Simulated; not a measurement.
# InBi: the cost of one run

Method: DFT PBE, scalar-relativistic, plane waves, PAW.

### Step 1. The starting structure

It takes space group F-43m (No. 216, cubic). Conventional cell: a = 6.767 Å, b = 6.767 Å, c = 6.767 Å, α = 90.00°, β = 90.00°, γ = 90.00°. In (site symmetry -43m) has 4 Bi at 2.93 Å as nearest neighbours. Around Bi (site symmetry -43m) lie 4 In at 2.93 Å.

Structure file:

```
In Bi
1.0
     0.00000    3.38354    3.38354
     3.38354    0.00000    3.38354
     3.38354    3.38354    0.00000
In Bi
1 1
Direct
  0.00000 0.00000 0.00000
  0.25000 0.25000 0.25000
```

The structure comes from the Materials Project (structure only).

### Step 2. Another functional, on a distorted cell: PBEsol

The change: strain xx, yy, zz, yz, xz, xy = +1.0, +1.0, +1.0, +0.0, +0.0, +0.0 %.

File input.yaml:

```yaml
crystal:
  lattice:
    - [0.0, 3.4182534131, 3.4182534131]
    - [3.4182534131, 0.0, 3.4182534131]
    - [3.4182534131, 3.4182534131, 0.0]
  atoms:
    - { symbol: In, position: [0.0, 0.0, 0.0] }
    - { symbol: Bi, position: [0.25, 0.25, 0.25] }
basis:
  ecutwfc: 420
kpoints:
  mp_grid: { grid: [12, 12, 12] }
hamiltonian:
  xc: pbesol
scf:
  occupations: { method: gaussian, width: 0.1 }
output:
  forces: true
  stress: true
  eigenvalues: true
```

The run is started by

```
dft run input.yaml --threads 1 --pin off --max-ram 1331MiB --backend cpu --events-out ev --progress --plain --runs-dir out
```

Q: Estimate wall time and peak memory on 1 thread of an x86-64 CPU, shared host.

About 19 s, with a peak of 0.45 GiB.
